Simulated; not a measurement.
# BLYP/cc-pVDZ run of SiN2H5OF (SMILES N[Si](N)(O)F)

What is the vertical singlet–triplet gap of SiN2H5OF at BLYP/cc-pVDZ? 

The results are computed with an electronic-structure code.

122 further runs of the same task are left out: 122 set aside as unsound or not needed. Runs told in other sessions of the task aren't counted.

## 1. Starting point

SiN2H5OF: 10 atoms, total charge 0, spin state singlet. SMILES: `N[Si](N)(O)F`. The shape is that of a PBE0-D4/def2-TZVP optimisation. This is one conformer, not always the lowest.

Bond lengths: N1–Si2 1.685 Å, Si2–N3 1.695 Å, Si2–O4 1.637 Å, Si2–F5 1.605 Å, N1–H6 1.004 Å, N1–H7 1.005 Å, N3–H8 1.005 Å, N3–H9 1.005 Å, O4–H10 0.958 Å. Some angles: N1–Si2–N3 109.0°, N1–Si2–O4 103.8°, N1–Si2–F5 116.8°, N3–Si2–O4 119.6°, N3–Si2–F5 102.6°, O4–Si2–F5 105.7°, Si2–N1–H6 122.0°, Si2–N1–H7 121.9°, Si2–N3–H8 121.3°, Si2–N3–H9 121.7°.

## 2. The energy at BLYP/cc-pVDZ

File in.yaml:

```yaml
basis:
  gaussian: {orbitals: cc-pVDZ}
crystal:
  periodic: [false, false, false]
  atoms:
    - {symbol: N, position_ang: [-0.415800, 1.495400, -0.024800]}
    - {symbol: Si, position_ang: [0.063400, -0.096400, -0.298300]}
    - {symbol: "N", position_ang: [-0.488700, -1.065100, 0.977800]}
    - {symbol: O, position_ang: [1.671000, 0.022600, -0.585100]}
    - {symbol: F, position_ang: [-0.553900, -0.827100, -1.586600]}
    - {symbol: H, position_ang: [-1.328300, 1.723100, 0.327300]}
    - {symbol: H, position_ang: [0.046600, 2.272000, -0.464100]}
    - {symbol: H, position_ang: [-0.741200, -2.027100, 0.831100]}
    - {symbol: H, position_ang: [-0.238900, -0.873700, 1.932500]}
    - {symbol: H, position_ang: [2.068800, -0.674900, -1.106900]}
magnetization: {spin_polarized: false, initial_magnetization: 0}
hamiltonian: {xc: {name: BLYP}}
accuracy: high
output: {orbitals: {seedname: orbitals}}
```

The run is started by

```
$ dft run in.yaml --threads 1 --pin off --max-ram 3480MiB --events-out events.jsonl --progress --plain --runs-dir runs
```

Log:

```text
Warning: RAYON_NUM_THREADS=1 ignored (pool sized by the plan → 1); use --threads N
Functional definition: BLYP
  name "BLYP"
  parameter beta = 0.0042
  parameter a = 0.04918
  parameter b = 0.132
  parameter c = 0.2533
  parameter d = 0.349
  exchange = b88_x(beta = beta)
  correlation = lyp_c(a = a, b = b, c = c, d = d)
2290 factors; integrals over basis functions are off by at most 3.9e-9 eV
mean field evaluation 1: about -15685.0743 eV, gradient 1.1e2 eV
mean field evaluation 2: about -15643.1420 eV, gradient 1.7e2 eV
mean field evaluation 4: about -15705.1117 eV, gradient 1.4e1 eV
mean field evaluation 8: about -15705.4132 eV, gradient 2.6e-1 eV
mean field evaluation 16: about -15705.4133 eV, gradient 1.6e-5 eV
mean field -15705.41328406 eV, -577.1632926777 hartree, gradient 2.1e-8 eV, S^2 0.000000; 0 other end points of the search recorded, 0 dependent functions left out
reference -15705.41333725 eV, -577.1632946324 hartree; 25, 25 occupied and 74, 74 virtual orbitals, 2290 factors
Total energy: -15705.41333725 eV, -577.1632946324 hartree
```

Wall time 9 s (1 thread of Arm Neoverse V2, shared host); peak memory 0.28 GiB.

## 3. The triplet at the same level

File in.yaml:

```yaml
crystal:
  periodic: [false, false, false]
  atoms:
    - symbol: N
      position_ang: [-0.415800, 1.495400, -0.024800]
    - symbol: Si
      position_ang: [0.063400, -0.096400, -0.298300]
    - symbol: "N"
      position_ang: [-0.488700, -1.065100, 0.977800]
    - symbol: O
      position_ang: [1.671000, 0.022600, -0.585100]
    - symbol: F
      position_ang: [-0.553900, -0.827100, -1.586600]
    - symbol: H
      position_ang: [-1.328300, 1.723100, 0.327300]
    - symbol: H
      position_ang: [0.046600, 2.272000, -0.464100]
    - symbol: H
      position_ang: [-0.741200, -2.027100, 0.831100]
    - symbol: H
      position_ang: [-0.238900, -0.873700, 1.932500]
    - symbol: H
      position_ang: [2.068800, -0.674900, -1.106900]
basis:
  gaussian:
    orbitals: cc-pVDZ
magnetization:
  spin_polarized: true
  initial_magnetization: 2
hamiltonian:
  xc: {name: BLYP}
accuracy: high
output: {orbitals: {seedname: orbitals}}
```

The run is started by

```
$ dft run in.yaml --threads 1 --pin off --max-ram 3480MiB --events-out events.jsonl --progress --plain --runs-dir runs
```

Log:

```text
Warning: RAYON_NUM_THREADS=1 ignored (pool sized by the plan → 1); use --threads N
[... 9 set-up lines as earlier in the session ...]
2290 factors; integrals over basis functions are off by at most 3.9e-9 eV
mean field evaluation 1: about -15683.5521 eV, gradient 6.5e1 eV
mean field evaluation 2: about -15644.3029 eV, gradient 1.1e2 eV
mean field evaluation 4: about -15694.2742 eV, gradient 2.7e1 eV
mean field evaluation 8: about -15698.9893 eV, gradient 5.9e0 eV
mean field evaluation 16: about -15699.2265 eV, gradient 1.7e-1 eV
mean field evaluation 32: about -15696.4037 eV, gradient 9.8e0 eV
mean field evaluation 64: about -15698.2031 eV, gradient 2.0e0 eV
mean field -15699.22850174 eV, -576.9360061196 hartree, gradient 2.7e-8 eV, S^2 2.002370; 6 other end points of the search recorded, 0 dependent functions left out
reference -15699.22855960 eV, -576.9360082460 hartree; 26, 24 occupied and 73, 75 virtual orbitals, 2290 factors
Total energy: -15699.22855960 eV, -576.9360082460 hartree
```

Wall time 33 s (1 thread of Arm Neoverse V2, shared host); peak memory 0.37 GiB.

## 4. Summary of results

At BLYP/cc-pVDZ:

```
                                        quantity          value
                           singlet: total energy  -577.16329 Eh
                            singlet: HOMO energy       -5.50 eV
                            singlet: LUMO energy        0.54 eV
                          singlet: HOMO–LUMO gap        6.04 eV
                           triplet: total energy  -576.93601 Eh
     triplet: HOMO energy (highest over α and β)       -0.35 eV
                                   triplet: ⟨S²⟩          2.002
vertical energy of the triplet above the singlet       6.185 eV
```

In words: At this shape the triplet lies 6.18 eV (597 kJ/mol) above the singlet.
